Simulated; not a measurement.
Task: an atomisation energy of CH₆OSiSn, SMILES [OH][SnH]1[CH2][SiH2]1, with the program's Python interface. Give the script and its output. Level of theory (for the species named): PBE, def2-SVP basis, multiplicity 1, D3BJ dispersion.

```csv
atom,x (Å),y (Å),z (Å)
O,-2.1343,1.1717,-0.5286
Sn,-0.4804,1.1175,0.4608
C,0.8373,-0.1264,-0.6468
Si,0.5174,-1.2535,0.7239
H,-2.4302,0.2637,-0.7128
H,0.3882,2.6402,0.6931
H,1.9508,0.2192,-0.5995
H,0.5169,-0.4343,-1.6258
H,-0.5426,-2.2797,0.4287
H,1.4600,-1.3696,1.8101
```

The script, `tae_ch6osisn.py`:
```python
"""Atomisation energy of CH6OSiSn at the given geometry."""

from collections import Counter

import dft as az


def single_point(molecule, charge=0, unpaired=0):
    calc = molecule.calculation().basis(gaussian="def2-SVP").functional("pbe", dispersion="d3bj")
    if charge:
        calc = calc.charge(charge)
    if unpaired:
        calc = calc.spin("collinear", total=unpaired)
    return calc.run(threads=1, backend="cpu").report["free_energy_ev"]

GEOMETRY = """
O    -2.13430    1.17170   -0.52860
Sn   -0.48040    1.11750    0.46080
C     0.83730   -0.12640   -0.64680
Si    0.51740   -1.25350    0.72390
H    -2.43020    0.26370   -0.71280
H     0.38820    2.64020    0.69310
H     1.95080    0.21920   -0.59950
H     0.51690   -0.43430   -1.62580
H    -0.54260   -2.27970    0.42870
H     1.46000   -1.36960    1.81010
"""


def main() -> None:
    system = az.Crystal.molecule()
    for line in GEOMETRY.strip().splitlines():
        symbol, *xyz = line.split()
        system = system.atom(symbol, [float(v) for v in xyz])

    # unpaired electrons of the ground-state atoms
    unpaired = {"O": 2, "Sn": 2, "C": 2, "Si": 2, "H": 1}
    counts = Counter(site.symbol for site in system.cartesian_sites)
    atom_energy = {s: single_point(az.Crystal.molecule().atom(s, (0, 0, 0)), 0, unpaired[s]) for s in counts}
    whole = single_point(system, 0, 0)
    for s, e in atom_energy.items():
        print(f"{s:2s} x{counts[s]}  {e:14.5f} eV")
    print(f"CH6OSiSn: {whole:.5f} eV")
    split = sum(counts[s] * e for s, e in atom_energy.items()) - whole
    print(f"atomisation energy (no zero-point term): {96.485332 * split:.1f} kJ/mol, {split / sum(counts.values()):.3f} eV an atom")


if __name__ == "__main__":
    main()
```

```console
$ python tae_ch6osisn.py
O  x1     -2038.53202 eV
Sn x1     -5829.87635 eV
C  x1     -1027.26350 eV
Si x1     -7867.46925 eV
H  x6       -13.56840 eV
CH6OSiSn: -16876.15351 eV
atomisation energy (no zero-point term): 3049.1 kJ/mol, 3.160 eV an atom
```

3049.1 kJ/mol from the electronic energies, without the zero-point term.

What to keep in mind:
- The settings weren't tested for convergence.
- The geometry is a force-field or estimated start, not a minimum of this method, and the basis set is short of its limit. All parts are taken at fixed geometry, without zero-point energy.
- def2 sets replace the cores of elements past krypton by effective core potentials.
- The spin-orbit lowering of heavy atoms is left out.
- Timing: 4.3 s on 1 thread of Arm Neoverse V2 (shared host), peak memory 0.2 GiB.
